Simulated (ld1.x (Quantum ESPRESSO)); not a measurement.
# Pseudopotential generation for germanium: ultrasoft, PBEsol

Do these settings give a usable potential? It is generated, then checked for transferability, scattering, ghosts and hardness.

Method: ld1.x (Quantum ESPRESSO) 7.5, PBEsol, scalar-relativistic.

**1. Starting point**

Typed settings, in words:

```json
{
  "element": "germanium (Ge, Z = 32)",
  "type": "ultrasoft",
  "frozen core": "[Ne]",
  "valence charge": "22",
  "reference configuration": "3s2 3p6 3d10 4s2 4p2",
  "partial waves": "3s (bound): rcut 0.85, rcutus 1.05 bohr; 4s (bound): rcut 0.85, rcutus 1.05 bohr; 3p (bound): rcut 0.95, rcutus 1.25 bohr; 4p (bound): rcut 0.95, rcutus 1.25 bohr; 3d (bound): rcut 0.90, rcutus 1.15 bohr; 3d channel at -1.85 Ry: rcut 0.90, rcutus 1.15 bohr",
  "local potential": "all-electron potential smoothed inside 1.05 bohr (lloc = -1)",
  "core correction": "not asked for",
  "augmentation charge": "PSQ, inside the norm-conserving radii"
}
```

The outer shells as boxes (Hund's rule for the drawing; the calculation is spin-unpolarised):

```
[Ne] core
3s [↑↓]
3p [↑↓][↑↓][↑↓]
3d [↑↓][↑↓][↑↓][↑↓][↑↓]
4s [↑↓]
4p [↑ ][↑ ][  ]
```

**2. The generation run**

Input file Ge.in:

```
 &input
   title='Ge', zed=32., rel=1, dft='PBESOL', iswitch=3,
   config='[Ar] 3d10 4s2 4p2',
   nld=3, rlderiv=1.35, eminld=-14.0, emaxld=5.0, deld=0.04
 /
 &inputp
   pseudotype=3, tm=.true., lloc=-1, rcloc=1.05,
   nlcc=.false.,
   which_augfun='PSQ', rmatch_augfun_nc=.true.,
   file_pseudopw='Ge.UPF', file_wfcaegen='ae.wfc', file_wfcncgen='nc.wfc', file_beta='beta', file_chi='chi', file_wfcusgen='us.wfc'
 /
6
3S  1  0   2.00   0.00  0.85  1.05  0.0
4S  2  0   2.00   0.00  0.85  1.05  0.0
3P  2  1   6.00   0.00  0.95  1.25  0.0
4P  3  1   2.00   0.00  0.95  1.25  0.0
3D  3  2  10.00   0.00  0.90  1.15  0.0
3D  3  2   0.00  -1.85  0.90  1.15  0.0
 &test
   configts(1)='3s2 3p6 3d10 4s2 4p2'
 /
```

The run is started by

```
$ ld1.x < Ge.in > Ge.out
```

Output in Ge.out (without the banner and most projector matrices):

```text
     Program LD1 v.7.5
     --------------------------- All-electron run ----------------------------

     Ge
     scalar relativistic calculation

     atomic number is 32.00
     dft =PBESOL   lsd =0 sic =0 latt =0  beta=0.20 tr2=1.0E-14
     Exchange-correlation= PBESOL
                           (   1   4  10   8   0   0   0)
     mesh =1207 r(mesh) = 100.41023 a.u. xmin = -7.00 dx = 0.01250
     1 Ry =  13.60569312 eV, c = 137.03599908

     n l     nl                  e(Ry)          e(Ha)          e(eV)
     1 0     1S 1( 2.00)      -804.9585      -402.4792    -10952.0180
     2 0     2S 1( 2.00)      -100.7399       -50.3699     -1370.6359
     2 1     2P 1( 6.00)       -88.0571       -44.0285     -1198.0777
     3 0     3S 1( 2.00)       -12.3563        -6.1782      -168.1161
     3 1     3P 1( 6.00)        -8.4836        -4.2418      -115.4256
     3 2     3D 1(10.00)        -2.1544        -1.0772       -29.3123
     4 0     4S 1( 2.00)        -0.8631        -0.4316       -11.7433
     4 1     4P 1( 2.00)        -0.2864        -0.1432        -3.8968

     final scf error:  9.8E-15 reached in  36 iterations

     Etot =   -4194.589934 Ry,   -2097.294967 Ha,  -57070.303424 eV

     Ekin =    4270.140783 Ry,    2135.070392 Ha,   58098.225088 eV
     Encl =  -10112.824798 Ry,   -5056.412399 Ha, -137591.990814 eV
     Eh   =    1803.960466 Ry,     901.980233 Ha,   24544.132508 eV
     Exc  =    -155.866385 Ry,     -77.933193 Ha,   -2120.670205 eV

     normalization and overlap integrals

     s(1S/1S) =  1.000000  <r> =   0.0470  <r2> =    0.0030  r(max) =   0.0309
     s(2S/2S) =  1.000000  <r> =   0.2102  <r2> =    0.0521  r(max) =   0.1754
     s(2P/2P) =  1.000000  <r> =   0.1838  <r2> =    0.0414  r(max) =   0.1418
     s(3S/3S) =  1.000000  <r> =   0.6247  <r2> =    0.4503  r(max) =   0.5402
     s(3P/3P) =  1.000000  <r> =   0.6474  <r2> =    0.4936  r(max) =   0.5402
     s(3D/3D) =  1.000000  <r> =   0.7368  <r2> =    0.6976  r(max) =   0.5012
     s(4S/4S) =  1.000000  <r> =   2.1153  <r2> =    5.1783  r(max) =   1.7494
     s(4P/4P) =  1.000000  <r> =   2.8834  <r2> =    9.9356  r(max) =   2.2184

     ------------------------ End of All-electron run ------------------------

     --------------------- Generating US pseudopotential ---------------------

      Generating local potential from pseudized AE potential:
      Matching radius rcloc =   1.0500

      Local pseudo, rcloc= 1.061 Estimated cut-off energy=    21.90 Ry
      Wfc-us  3S rcutus= 1.061  Estimated cut-off energy=    48.47 Ry
      Wfc-us  4S rcutus= 1.061  Estimated cut-off energy=    99.51 Ry
      Wfc-us  3P rcutus= 1.264  Estimated cut-off energy=    54.29 Ry
      Wfc-us  4P rcutus= 1.264  Estimated cut-off energy=   103.17 Ry
      Wfc-us  3D rcutus= 1.144  Estimated cut-off energy=    89.83 Ry
      Wfc-us  3D rcutus= 1.144  Estimated cut-off energy=    92.68 Ry

     Q pseudized with Bessel functions
     Expected ecutrho=     507.9221 due to l1=  2   l2=  2

     ------------------- End of pseudopotential generation -------------------

     [... the all-electron block is printed once more ...]


     Computing logarithmic derivative in   1.35396
     Computing logarithmic derivative in   1.35396
     Computing the partial wave expansion
     R is outside the sphere for l=    0 j= 0.00
     R is outside the sphere for l=    0 j= 0.00
     R is outside the sphere for l=    1 j= 0.00
     R is outside the sphere for l=    1 j= 0.00
     R is outside the sphere for l=    2 j= 0.00
     R is outside the sphere for l=    2 j= 0.00

     ---------------------- Testing the pseudopotential ----------------------

     Ge
     scalar relativistic calculation

     atomic number is 32.00   valence charge is 22.00
     dft =PBESOL   lsd =0 sic =0 latt =0  beta=0.20 tr2=1.0E-14
     mesh =1207 r(mesh) = 100.41023 xmin = -7.00 dx = 0.01250

     n l     nl             e AE (Ry)        e PS (Ry)    De AE-PS (Ry)
     1 0     3S   1( 2.00)      -12.35631      -12.35608       -0.00023
     2 1     3P   1( 6.00)       -8.48363       -8.48342       -0.00021
     3 2     3D   1(10.00)       -2.15441       -2.15423       -0.00018
     2 0     4S   1( 2.00)       -0.86312       -0.86307       -0.00005
     3 1     4P   1( 2.00)       -0.28641       -0.28639       -0.00002

     eps = 8.8E-15  iter =  6

     Etot =   -4194.589934 Ry,   -2097.294967 Ha,  -57070.303424 eV
     Etotps =  -589.560981 Ry,    -294.780491 Ha,   -8021.385791 eV

     Ekin =     134.690845 Ry,      67.345423 Ha,    1832.562307 eV
     Encl =   -1255.771669 Ry,    -627.885834 Ha,  -17085.643958 eV
     Ehrt =     505.295271 Ry,     252.647636 Ha,    6874.892400 eV
     Ecxc =     -48.484075 Ry,     -24.242038 Ha,    -659.659448 eV
     Epseu=      74.708646 Ry,      37.354323 Ha,    1016.462909 eV

     ---------------------- End of pseudopotential test ----------------------
```

Wall time 1.9 s (1 thread of Neoverse-V2, shared host). (Generation and the later configuration tests together.)

All-electron and pseudo partial waves u(r) = r·R(r), from the program's wave files:

```
r (bohr)   3d AE   3d PS    4s AE    4s PS
   0.062  0.0565  0.0019   0.0069  -0.2088
   0.125  0.2601  0.0148   0.2050  -0.4016
   0.188  0.5234  0.0481   0.1608  -0.5579
   0.250  0.7616  0.1061  -0.0012  -0.6639
   0.312  0.9445  0.1899  -0.1679  -0.7162
   0.375  1.0669  0.2974  -0.2874  -0.7141
   0.438  1.1319  0.4192  -0.3428  -0.6620
   0.500  1.1514  0.5421  -0.3410  -0.5719
   0.562  1.1388  0.6565  -0.2966  -0.4551
   0.625  1.1034  0.7530  -0.2219  -0.3222
   0.688  1.0536  0.8216  -0.1294  -0.1862
   0.750  0.9964  0.8577  -0.0301  -0.0577
   0.812  0.9350  0.8630   0.0709   0.0605
   0.875  0.8714  0.8412   0.1706   0.1683
   0.938  0.8083  0.7993   0.2644   0.2644
   1.000  0.7481  0.7468   0.3490   0.3491
   1.062  0.6905  0.6906   0.4251   0.4251
   1.125  0.6352  0.6352   0.4934   0.4934
   1.188  0.5832  0.5832   0.5526   0.5526
   1.250  0.5355  0.5355   0.6022   0.6022
   1.312  0.4912  0.4912   0.6438   0.6438
   1.375  0.4496  0.4496   0.6783   0.6783
   1.438  0.4112  0.4112   0.7058   0.7058
   1.500  0.3764  0.3764   0.7265   0.7265
   1.562  0.3444  0.3444   0.7416   0.7416
   1.625  0.3146  0.3146   0.7517   0.7517
```

**3. Configuration tests**

Input file Ge.test.in:

```
 &input
   title='Ge', zed=32., rel=1, dft='PBESOL', iswitch=2,
   config='[Ar] 3d10 4s2 4p2'
 /
 &test
   file_pseudo='Ge.UPF', nconf=8,
   configts(1)='3s2 3p6 3d10 4s2 4p2',
   configts(2)='3s2 3p6 3d10 4s2 4p1',
   configts(3)='3s2 3p6 3d10 4s2 4p0',
   configts(4)='3s2 3p6 3d10 4s1 4p0',
   configts(5)='3s2 3p6 3d10 4s1 4p3',
   configts(6)='3s2 3p6 3d10 4s2 4p1.5',
   configts(7)='3s2 3p6 3d10 4s0 4p4',
   configts(8)='3s2 3p6 3d9 4s2 4p2'
 /
```

The run is started by

```
$ ld1.x < Ge.test.in > Ge.test.out
```

Ge.test.out, the pseudopotential blocks, each with the warnings that came before it:

```text
     ---------------------- Testing the pseudopotential ----------------------

     Ge
     scalar relativistic calculation

     atomic number is 32.00   valence charge is 22.00
     dft =PBESOL   lsd =0 sic =0 latt =0  beta=0.20 tr2=1.0E-14
     mesh =1207 r(mesh) = 100.41023 xmin = -7.00 dx = 0.01250

     n l     nl             e AE (Ry)        e PS (Ry)    De AE-PS (Ry)
     1 0     3S   1( 2.00)      -12.35631      -12.35608       -0.00023
     2 1     3P   1( 6.00)       -8.48363       -8.48342       -0.00021
     3 2     3D   1(10.00)       -2.15441       -2.15423       -0.00018
     2 0     4S   1( 2.00)       -0.86312       -0.86307       -0.00005
     3 1     4P   1( 2.00)       -0.28641       -0.28639       -0.00002

     eps = 5.4E-15  iter =  8

     Etot =   -4194.589934 Ry,   -2097.294967 Ha,  -57070.303424 eV
     Etotps =  -589.560981 Ry,    -294.780491 Ha,   -8021.385790 eV

     Ekin =     134.690845 Ry,      67.345422 Ha,    1832.562303 eV
     Encl =   -1255.771668 Ry,    -627.885834 Ha,  -17085.643952 eV
     Ehrt =     505.295271 Ry,     252.647636 Ha,    6874.892394 eV
     Ecxc =     -48.484075 Ry,     -24.242038 Ha,    -659.659448 eV
     Epseu=      74.708646 Ry,      37.354323 Ha,    1016.462912 eV

     ---------------------- End of pseudopotential test ----------------------

     ---------------------- Testing the pseudopotential ----------------------

     Ge
     [...]
     n l     nl             e AE (Ry)        e PS (Ry)    De AE-PS (Ry)
     1 0     3S   1( 2.00)      -13.02109      -13.01700       -0.00409
     2 1     3P   1( 6.00)       -9.14845       -9.14422       -0.00423
     3 2     3D   1(10.00)       -2.81776       -2.81329       -0.00447
     2 0     4S   1( 2.00)       -1.46208       -1.46088       -0.00120
     3 1     4P   1( 1.00)       -0.82733       -0.82953        0.00220

     eps = 3.5E-15  iter = 13

     Etot =   -4194.042153 Ry,   -2097.021076 Ha,  -57062.850477 eV
     Etotps =  -589.012427 Ry,    -294.506213 Ha,   -8013.922327 eV
     dEtot_ae =       0.547781 Ry
     dEtot_ps =       0.548554 Ry,   Delta E=      -0.000773 Ry

     [...]
     ---------------------- End of pseudopotential test ----------------------

     Warning: n=3, l=2 expected 0 nodes, found 1
     ---------------------- Testing the pseudopotential ----------------------

     Ge
     [...]
     n l     nl             e AE (Ry)        e PS (Ry)    De AE-PS (Ry)
     1 0     3S   1( 2.00)      -13.82530      -13.82107       -0.00422
     2 1     3P   1( 6.00)       -9.95258       -9.94771       -0.00487
     3 2     3D   1(10.00)       -3.61817       -3.61214       -0.00603  !
     2 0     4S   1( 2.00)       -2.15220       -2.15228        0.00008
     3 1     4P   1( 0.00)       -1.45534       -1.46887        0.01353  !

     eps = 3.8E-15  iter = 11

     Etot =   -4192.906700 Ry,   -2096.453350 Ha,  -57047.401848 eV
     Etotps =  -587.870241 Ry,    -293.935120 Ha,   -7998.382091 eV
     dEtot_ae =       1.683235 Ry
     dEtot_ps =       1.690741 Ry,   Delta E=      -0.007506 Ry

     [...]
     ---------------------- End of pseudopotential test ----------------------

     ---------------------- Testing the pseudopotential ----------------------

     Ge
     [...]
     n l     nl             e AE (Ry)        e PS (Ry)    De AE-PS (Ry)
     1 0     3S   1( 2.00)      -14.85779      -14.85271       -0.00508  !
     2 1     3P   1( 6.00)      -10.98409      -10.97830       -0.00579  !
     3 2     3D   1(10.00)       -4.63902       -4.63286       -0.00616  !
     2 0     4S   1( 1.00)       -2.96839       -2.96845        0.00006
     3 1     4P   1( 0.00)       -2.20180       -2.22066        0.01887  !

     eps = 5.7E-15  iter = 10

     Etot =   -4190.349829 Ry,   -2095.174914 Ha,  -57012.613850 eV
     Etotps =  -585.313025 Ry,    -292.656513 Ha,   -7963.589403 eV
     dEtot_ae =       4.240105 Ry
     dEtot_ps =       4.247956 Ry,   Delta E=      -0.007851 Ry

     [...]
     ---------------------- End of pseudopotential test ----------------------

     ---------------------- Testing the pseudopotential ----------------------

     Ge
     [...]
     n l     nl             e AE (Ry)        e PS (Ry)    De AE-PS (Ry)
     1 0     3S   1( 2.00)      -12.48828      -12.49969        0.01141  !
     2 1     3P   1( 6.00)       -8.61520       -8.62684        0.01164  !
     3 2     3D   1(10.00)       -2.28231       -2.29502        0.01271  !
     2 0     4S   1( 1.00)       -0.93340       -0.93813        0.00473
     3 1     4P   1( 3.00)       -0.33722       -0.33611       -0.00111

     eps = 5.0E-15  iter = 13

     Etot =   -4194.003346 Ry,   -2097.001673 Ha,  -57062.322480 eV
     Etotps =  -588.971576 Ry,    -294.485788 Ha,   -8013.366526 eV
     dEtot_ae =       0.586589 Ry
     dEtot_ps =       0.589405 Ry,   Delta E=      -0.002817 Ry

     [...]
     ---------------------- End of pseudopotential test ----------------------

     ---------------------- Testing the pseudopotential ----------------------

     Ge
     [...]
     n l     nl             e AE (Ry)        e PS (Ry)    De AE-PS (Ry)
     1 0     3S   1( 2.00)      -12.66840      -12.66629       -0.00211
     2 1     3P   1( 6.00)       -8.79575       -8.79361       -0.00215
     3 2     3D   1(10.00)       -2.46604       -2.46383       -0.00221
     2 0     4S   1( 2.00)       -1.14830       -1.14762       -0.00068
     3 1     4P   1( 1.50)       -0.54336       -0.54389        0.00052

     eps = 6.2E-15  iter = 15

     Etot =   -4194.383792 Ry,   -2097.191896 Ha,  -57067.498716 eV
     Etotps =  -589.354722 Ry,    -294.677361 Ha,   -8018.579486 eV
     dEtot_ae =       0.206142 Ry
     dEtot_ps =       0.206260 Ry,   Delta E=      -0.000117 Ry

     [...]
     ---------------------- End of pseudopotential test ----------------------

     ---------------------- Testing the pseudopotential ----------------------

     Ge
     [...]
     n l     nl             e AE (Ry)        e PS (Ry)    De AE-PS (Ry)
     1 0     3S   1( 2.00)      -12.61138      -12.64132        0.02993  !
     2 1     3P   1( 6.00)       -8.73785       -8.76811        0.03026  !
     3 2     3D   1(10.00)       -2.40122       -2.43348        0.03227  !
     2 0     4S   1( 0.00)       -0.99638       -1.00861        0.01224  !
     3 1     4P   1( 4.00)       -0.38282       -0.38156       -0.00125

     eps = 3.6E-15  iter = 16

     Etot =   -4193.398370 Ry,   -2096.699185 Ha,  -57054.091362 eV
     Etotps =  -588.357019 Ry,    -294.178510 Ha,   -8005.005052 eV
     dEtot_ae =       1.191565 Ry
     dEtot_ps =       1.203962 Ry,   Delta E=      -0.012398 Ry

     [...]
     ---------------------- End of pseudopotential test ----------------------

     ---------------------- Testing the pseudopotential ----------------------

     Ge
     [...]
     n l     nl             e AE (Ry)        e PS (Ry)    De AE-PS (Ry)
     1 0     3S   1( 2.00)      -13.84557      -13.85777        0.01220  !
     2 1     3P   1( 6.00)       -9.95572       -9.96792        0.01220  !
     3 2     3D   1( 9.00)       -3.58068       -3.58786        0.00718  !
     2 0     4S   1( 2.00)       -1.67270       -1.67945        0.00674  !
     3 1     4P   1( 2.00)       -0.96977       -0.95958       -0.01019  !

     eps = 9.3E-15  iter = 19

     Etot =   -4191.746174 Ry,   -2095.873087 Ha,  -57031.612090 eV
     Etotps =  -586.713514 Ry,    -293.356757 Ha,   -7982.644017 eV
     dEtot_ae =       2.843761 Ry
     dEtot_ps =       2.847468 Ry,   Delta E=      -0.003707 Ry

     [...]
     ---------------------- End of pseudopotential test ----------------------
```

The tests as a table, with energies relative to 3s2 3p6 3d10 4s2 4p2. A star marks tests that logged a warning.

| valence configuration | charge | ΔE all-electron (eV) | error AE − PS (meV) |
| --- | --- | --- | --- |
| 3s2 3p6 3d10 4s2 4p1 | +1 | 7.453 | -11 |
| 3s2 3p6 3d10 4s2 4p0 * | +2 | 22.902 | -102 |
| 3s2 3p6 3d10 4s1 4p0 | +3 | 57.690 | -107 |
| 3s2 3p6 3d10 4s1 4p3 | 0 | 7.981 | -38 |
| 3s2 3p6 3d10 4s2 4p1.5 | +0.5 | 2.805 | -1.6 |
| 3s2 3p6 3d10 4s0 4p4 | 0 | 16.212 | -169 |
| 3s2 3p6 3d9 4s2 4p2 | +1 | 38.691 | -50 |

**4. Logarithmic derivatives**

Taken from the files of the generation run. The phase is arctan(r·u′/u) with u = r·R, unwrapped, with energies in Ry. A pole is an energy at which the radial function vanishes at the test radius. The pseudo phase is shifted by a multiple of π to meet the all-electron one at the reference energy. Levels narrower than the energy grid can be missing from the poles. Left out: p, where the overlap operator is not positive , so their phases aren't trusted. The last column is the largest difference on the grid between −1 and +1 Ry.

| channel | radius (bohr) | reference (Ry) | poles AE | poles PS | window around the reference with phases within 0.05 rad (Ry) | largest difference near zero (rad) |
| --- | --- | --- | --- | --- | --- | --- |
| s | 1.35 | -0.86 | -12.02 | -12.02 | the whole range | 0.001 |
| d | 1.35 | -2.15 | -1.29 | -1.29 | the whole range | 0.001 |

Phases (rad) along the scan:

```
E (Ry)    d AE    d PS    s AE    s PS
-14.00   1.371   1.371   1.256   1.257
-13.04   1.363   1.363   1.002   1.002
-12.08   1.354   1.354  -1.548  -1.548
-11.12   1.344   1.344  -1.713  -1.713
-10.16   1.332   1.332  -1.762  -1.762
 -9.20   1.318   1.318  -1.792  -1.792
 -8.24   1.301   1.301  -1.819  -1.818
 -7.28   1.279   1.278  -1.845  -1.844
 -6.32   1.248   1.248  -1.873  -1.873
 -5.36   1.202   1.202  -1.907  -1.907
 -4.40   1.118   1.118  -1.949  -1.949
 -3.44   0.891   0.891  -2.004  -2.004
 -2.48  -0.490  -0.490  -2.080  -2.080
 -1.52  -1.504  -1.504  -2.192  -2.192
 -0.56  -1.695  -1.696  -2.369  -2.369
  0.40  -1.790  -1.790  -2.668  -2.668
  1.36  -1.864  -1.866  -3.142  -3.141
  2.32  -1.943  -1.946  -3.665  -3.663
  3.28  -2.043  -2.048  -4.034  -4.030
  4.24  -2.190  -2.199  -4.252  -4.248
```

**5. Cutoff and ghost test in a Bessel basis**

A separate test, outside the generator: the pseudo-atom's Hamiltonian at the reference potential is diagonalised in spherical Bessel functions j_l(qr) that vanish at 20 bohr, with q² up to the cutoff.

No cutoffs are read. The overlap operator is not positive in p (lowest eigenvalue -0.009), so the test is not defined there. The ghost test is not conclusive.

**6. What came out**

| quantity | value |
| --- | --- |
| cutoffs | not determined |
| bound ghosts | not determined |
| largest test error (AE − PS) | -169 meV, for 3s2 3p6 3d10 4s0 4p4 |
| largest phase difference near zero energy, channels read | 0.001 rad |
| lowest eigenvalue of the overlap (Bessel basis) | -0.009 (p) |
| density cutoff estimated by the generator | 508 Ry |

**Reading.** The overlap operator is not positive definite in p, so a plane-wave run would break down once the basis is large enough. The worst unpolarised test, 3s2 3p6 3d10 4s0 4p4, is off by 169 meV on 16.2 eV; by total energies transferability rates as poor. No cutoffs are read. Ghosts could not be judged. Near zero energy the phases of the channels with partial waves that could be evaluated agree within 0.001 rad.
